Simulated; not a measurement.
# Li: properties of a relaxed candidate, part 3 of 3

This session takes a relaxed cell of Li and sets out to compute bands, density of states and charges, tighten the relaxation and test it by its phonons.

DFT PBE, scalar-relativistic, plane waves, PAW.

## 6. Phonons on a q mesh

Input file input.yaml:

```yaml
crystal:
  lattice:
    - [-2.8320271547, 2.8320271547, 4.0050873903]
    - [2.8320271547, -2.8320271547, 4.0050873903]
    - [2.8320271547, 2.8320271547, -4.0050873903]
  atoms:
    - { symbol: Li, position: [0.0, 0.0, 0.0] }
    - { symbol: Li, position: [0.75, 0.25, 0.5] }
    - { symbol: Li, position: [0.375, 0.625, 0.75] }
    - { symbol: Li, position: [0.375, 0.125, 0.75] }
    - { symbol: Li, position: [0.375, 0.625, 0.25] }
    - { symbol: Li, position: [0.875, 0.625, 0.25] }
basis:
  ecutwfc: 420
kpoints:
  mp_grid: { grid: [10, 10, 10] }
hamiltonian:
  xc: pbe
scf:
  occupations: { method: fermi_dirac, width: 0.15 }
output:
  eigenvalues: true
phonons:
  method: dfpt
  eigenvectors: true
  qmesh: [2, 2, 2]
  temperatures: { t_max: 1000, t_step: 100 }
  qpath:
    path:
      - [[0.0, 0.0, 0.0], [0.50000016, -0.50000016, 0.0], [0.62500008, -0.37500024, 1.2e-07]]
      - [[0.37500012, -0.37500012, 0.37500012], [0.0, 0.0, 0.0], [0.49999992, -2.4e-07, 2.4e-07], [0.50000016, -0.50000016, 0.25000008], [0.50000016, -0.50000016, 0.0]]
    npoints: 8
```

Launch:

```
dft run input.yaml --threads 1 --pin off --max-ram 2560MiB --backend cpu --events-out ev --progress --plain --runs-dir out
```

Standard output:

```text
Warning: crystal.lattice, of which some number shows no typed digit to judge by, misses the space group found at crystal.symmetry.tolerance 1.0e-5 by more than rounding, which is why this is a warning: the operation that it misses by the most changes a squared length by the fraction 1.91e-6, and from 1e-6 on that is taken for a strain and not for rounding. The run uses the lattice that is a stretch of the typed one, with no rotation, onto the one that keeps every operation to a double's rounding (on a very oblique basis the stretch itself rounds by more); the deck's lattice vector that moved farthest moved by 2.85e-6 Å. To run the lattice as typed, set crystal.symmetry.tolerance under 1.90e-6, the least fraction by which an operation that the lattice misses changes a squared length (the same key also sets how far an atom may lie from its image, so lowering it can lose operations that the atoms keep only within it), or set crystal.symmetry.detect: false (a key that needs symmetry detection or time reversal refuses this as the deck is read). crystal.lattice made exact, in Å and degrees: [[-2.832026254108907, 2.832026254108907, 4.00508993755749], [2.832026254108907, -2.832026254108907, 4.00508993755749], [2.832026254108907, 2.832026254108907, -4.00508993755749]]. Pasted over the deck's crystal.lattice, beside positions in fractional coordinates, it runs the same cell (given as lengths and angles, that cell in the form's own orientation, a rigid turn of the misfit's size from the one run here, for which a checkpoint.post_process_only pass over this run's state can be refused: where this run relaxes nothing, give such a pass this deck's own crystal.lattice, as typed; behind a relaxation, as crystal.lattice, the state's own cell, identity.cell in its checkpoint.json), and a matrix so pasted ends this notice, except on a very skew basis of the lattice, where the rounding of the pasted numbers themselves can read as a misfit: the cell is then moved again, and that move is told again. The lattice as run is in this notice's lattice.as_run_ang field (Run.prep()["deck_notices"] in Python, the deck_notice line of an events file, deck_notices of dft run --dry-run=json, or deck_notices in record.json in the deck's checkpoint.write directory).
Warning: phonons: the dynamical matrix that this run interpolates holds no multipole term above the dipole-dipole one, and a site of this crystal is no centre of inversion, so its interpolated transverse optical and acoustic branches and sound speeds can stay off near Gamma, and the density of states and the thermodynamics with them. What a run solves at a wave vector of phonons.qpoints, Gamma apart, where the deck admits one, is free of this, and under fd what a larger phonons.supercell samples
Warning: RAYON_NUM_THREADS=1 ignored (pool sized by the plan → 1); use --threads N
Engine: dft, aarch64-unknown-linux-gnu
Pseudopotentials: kind: paw
Pseudopotential: Li, paw, valence charge 3, recommended cutoff 420 eV (normal), Li.paw
Functional definition: PBE
  parameter kappa = 0.804
  parameter beta = 0.06672455060314922
  exchange = pbe_x(kappa = kappa, mu = beta*pi^2/3)
  correlation = pbe_c(beta = beta)
Crystal: 6 atoms, lattice volume = 128.489 Å³
Basis set: ecut = 420 eV, 2565 PW (Γ), exchange–correlation on 80×80×80 points (8 copies of the dense FFT grid, shifted against one another)
Bands: 15, of which v1, the nominal top of the filled ones, is band 9 counted from 1 (8 counted from 0)
Symmetry: 48 space group operations
k-points: 47 of 1000
Non-local potential: Li, projectors of the file, l = 0: 3, l = 1: 2, l = 2: 1
PAW form: soft (Blöchl's): semilocal exchange-correlation on the pseudo side does not see the compensation charge
PAW one-centre angular grid: Li, 110 points (default); XC on 64 Gauss nodes
Initial density: superposition of atomic densities (neutral atoms: chi_scale 0, normalization atom), corrected by the library's trained network
Initial wavefunctions: pseudopotential atomic-orbital guess
Functional: x = pbe(κ = 0.804, μ = 0.2195149727645171), c = pbe(β = 0.06672455060314922)
SCF iter   1: F=—  HF=-1227.931032 eV  |F-HF|=—  |Δ(HF+E_count)|=         —  Δρ=5.02e-4  dr2=7.45e-4  ethr=1.77e-3  ⟨swp⟩=4.4  Hψ=3372  notcnv=0
preconditioner: auto → Kerker (q_TF=auto, 1.966 Å⁻¹)  [metal: Δε(μ)=0.053 eV  Ē_g=3.833 eV  σ=0.150 eV  W_gap=0.09  n_scr=14 (ndim 8)  ℏωp=8.0 eV  f_vac=0.000  D(μ)=2.76/eV (n_scr^D=14)]
SCF iter   2: F=—  HF=-1227.930511 eV  |F-HF|=—  |Δ(HF+E_count)|=   5.21e-4  Δρ=3.25e-4  dr2=3.09e-4  ethr=4.14e-6  ⟨swp⟩=1.0  Hψ=1081  notcnv=0
SCF iter   3: F=—  HF=-1227.930495 eV  |F-HF|=—  |Δ(HF+E_count)|=   1.63e-5  Δρ=2.82e-5  dr2=1.10e-6  ethr=1.71e-6  ⟨swp⟩=1.7  Hψ=768  notcnv=0
SCF iter   4: F=—  HF=-1227.930494 eV  |F-HF|=—  |Δ(HF+E_count)|=   4.85e-7  Δρ=1.05e-5  dr2=9.73e-8  ethr=6.12e-9  ⟨swp⟩=2.8  Hψ=1170  notcnv=0
SCF iter   5: F=—  HF=-1227.930495 eV  |F-HF|=—  |Δ(HF+E_count)|=   1.17e-7  Δρ=2.04e-6  dr2=8.58e-9  ethr=5.41e-10  ⟨swp⟩=2.0  Hψ=1028  notcnv=0
SCF iter   6: F=—  HF=-1227.930494 eV  |F-HF|=—  |Δ(HF+E_count)|=   4.55e-9  Δρ=3.67e-7  dr2=4.20e-10  ethr=4.77e-11  ⟨swp⟩=2.4  Hψ=971  notcnv=0
SCF iter   7: F=—  HF=-1227.930494 eV  |F-HF|=—  |Δ(HF+E_count)|=  9.85e-11  Δρ=9.14e-8  dr2=1.45e-11  ethr=2.33e-12  ⟨swp⟩=2.2  Hψ=909  notcnv=0
SCF iter   8: F=-1227.930494 eV  HF=-1227.930494 eV  |F-HF|=6.82e-13  |Δ(HF+E_count)|=  1.14e-12  Δρ=1.21e-8  dr2=2.85e-13  ethr=1.00e-12  ⟨swp⟩=4.1  Hψ=2068  notcnv=0
SCF 1 converged in 8 iterations: F = -1227.930494 eV  dr2 = 2.85e-13
Initial density: read from a saved state, or passed on in memory by an earlier SCF of this step, an earlier step, the calling program or the single point that the run made first
iter 1 solved again at ethr=1.46e-9 eV; its pass at ethr=3.10e-3 eV (dr2=2.64e-7 eV) is discarded
SCF iter   1: F=—  HF=-1227.930495 eV  |F-HF|=—  |Δ(HF+E_count)|=         —  Δρ=1.21e-8  dr2=2.71e-13  ethr=1.46e-9  ⟨swp⟩=3.5  Hψ=5474  notcnv=0
eigensolver tolerance schedule: the retry pair's looser diagonalisation over-reported the residual by 971058.97 of it (diagonalisation noise at 0.85 of the residual, at the tolerance the schedule requests for it); recorded, not acted on — ethr = c·dr2/N_el stays at c = 1.0e-1
preconditioner: auto → Kerker (q_TF=auto, 1.966 Å⁻¹)  [metal: Δε(μ)=0.057 eV  Ē_g=3.834 eV  σ=0.150 eV  W_gap=0.09  n_scr=14 (ndim 8)  ℏωp=8.0 eV  f_vac=0.000  D(μ)=2.76/eV (n_scr^D=14)]
SCF iter   2: F=-1227.930494 eV  HF=-1227.930494 eV  |F-HF|=4.55e-13  |Δ(HF+E_count)|=   2.78e-9  Δρ=8.16e-9  dr2=1.31e-13  ethr=1.00e-12  ⟨swp⟩=4.1  Hψ=2098  notcnv=0
SCF 2 converged in 2 iterations: F = -1227.930494 eV  dr2 = 1.31e-13
phonons: the bands overlap, so this run is a metal and interpolates without the dipole-dipole term. If the crystal is really an insulator or semiconductor, its LO-TO splitting is missing
NSCF: frozen V_eff on 47 k-points
NSCF: frozen V_eff on 282 k-points
DFPT response loops at q = (0, 0, 0) (fractional): preconditioner auto → Kerker (q_TF=auto, 1.966 Å⁻¹) (partly filled bands, converged f_vac=0.000); β = 1.00, the filter's whole step (`scf.mixing.beta` (0.50) is not read by the response loops under this deck's `scf.mixing.preconditioner`; to damp them name `kerker` or `kerker_dos`, under which they read `scf.mixing.beta`, and type it under 1.00, their step now; both keys bind the ground state too); Broyden in place of MSR1
NSCF: frozen V_eff on 1008 k-points
DFPT response loops at q = (0, 0, -0.5) (fractional): mixed as the last ones told, above
phonons.qmesh, q = [0.0000, 0.0000, -0.5000]: its response loops start from zero, take more passes and end by a threshold: the memory limit or budget leaves too little room for the subspace of the ground state's own states beside the solves, or none could be made (phonons.method)
NSCF: frozen V_eff on 1008 k-points
DFPT response loops at q = (0, -0.5, 0) (fractional): mixed as the last ones told, above
phonons.qmesh, q = [0.0000, -0.5000, 0.0000]: its response loops start from zero, take more passes and end by a threshold: the memory limit or budget leaves too little room for the subspace of the ground state's own states beside the solves, or none could be made (phonons.method)
```

Wall time 11 min (1 thread of Arm Neoverse V2, shared host).

It was stopped at the time limit.

## 7. Zone-centre modes

input.yaml, as its differences from that of step 6:

```diff
@@ -25,8 +25 @@
   eigenvectors: true
-  qmesh: [2, 2, 2]
-  temperatures: { t_max: 1000, t_step: 100 }
-  qpath:
-    path:
-      - [[0.0, 0.0, 0.0], [0.50000016, -0.50000016, 0.0], [0.62500008, -0.37500024, 1.2e-07]]
-      - [[0.37500012, -0.37500012, 0.37500012], [0.0, 0.0, 0.0], [0.49999992, -2.4e-07, 2.4e-07], [0.50000016, -0.50000016, 0.25000008], [0.50000016, -0.50000016, 0.0]]
-    npoints: 8
```

Launch:

```
dft run input.yaml --threads 1 --pin off --max-ram 2560MiB --backend cpu --events-out ev --progress --plain --runs-dir out
```

Standard output, shortened:

```text
Warning: crystal.lattice, of which some number shows no typed digit to judge by, misses the space group found at crystal.symmetry.tolerance 1.0e-5 by more than rounding, which is why this is a warning: the operation that it misses by the most changes a squared length by the fraction [...]
Warning: RAYON_NUM_THREADS=1 ignored (pool sized by the plan → 1); use --threads N
[...]
[... 3 set-up lines as earlier in the session ...]
[...]
Crystal: 6 atoms, lattice volume = 128.489 Å³
[...]
  k mesh reduced under 2 symmetry operations, with k and −k counted as one. Each operation leaves every solved perturbation unchanged. A smaller set is not used because it would not reduce the number of displacements times k-points to solve
  ASR residual: 1.039e-5 → 0.000e0 eV/Å²; symmetrization residual: 2.446e-7 eV/Å²
  ASR residual per site (eV/Å²): 7.06e-6 7.06e-6 1.04e-5 1.04e-5 1.04e-5 1.04e-5
  Γ frequencies (cm⁻¹): -104.52 -104.52 -104.52 0.00 0.00 0.00 186.19 186.19 186.19 198.35 198.35 198.35 266.03 266.03 331.13 331.13 331.13 452.51
  non-analytic LO–TO correction: not included (Born effective charges unavailable; polar crystals: no LO–TO splitting at Γ)
```

Wall time 1.8 min (1 thread of Arm Neoverse V2, shared host); peak memory 1.9 GiB.

The optical modes at Γ, the three translations left out (i: imaginary):

```
cm⁻¹  modes
105i      3
 186      3
 198      3
 266      2
 331      3
 453      1
```

Displacements in the most unstable mode (105i cm⁻¹), eigenvector over the root of the mass, scaled so that the longest move is 1. It is one member of a degenerate level, so its direction within the level is arbitrary.

```
atom      x      y      z
 Li1   0.00   0.00   0.00
 Li2   0.00   0.00   0.00
 Li3   0.51   0.50   0.70
 Li4  -0.27  -0.74   0.38
 Li5  -0.27  -0.25  -0.38
 Li6   0.03   0.50  -0.70
```

Displacements in the highest mode (453 cm⁻¹), eigenvector over the root of the mass, scaled so that the longest move is 1.

```
atom      x      y      z
 Li1   0.00   0.00   0.00
 Li2   0.00   0.00   0.00
 Li3   0.00  -0.82   0.58
 Li4  -0.82   0.00  -0.58
 Li5   0.82   0.00  -0.58
 Li6   0.00   0.82   0.58
```

## 8. Results

What follows sums up all 3 parts.

| quantity | value |
| --- | --- |
| gap | none (metal) |
| states at the Fermi level | 2.84 per eV per cell |
| optical modes at Γ | 105i to 453 cm⁻¹ |

In words: Bands cross the Fermi level: a metal at this level of theory. The structure is unstable at the zone centre: 3 of 15 optical modes are imaginary (lowest 105i cm⁻¹). For a metal these values are sensitive to the k mesh.
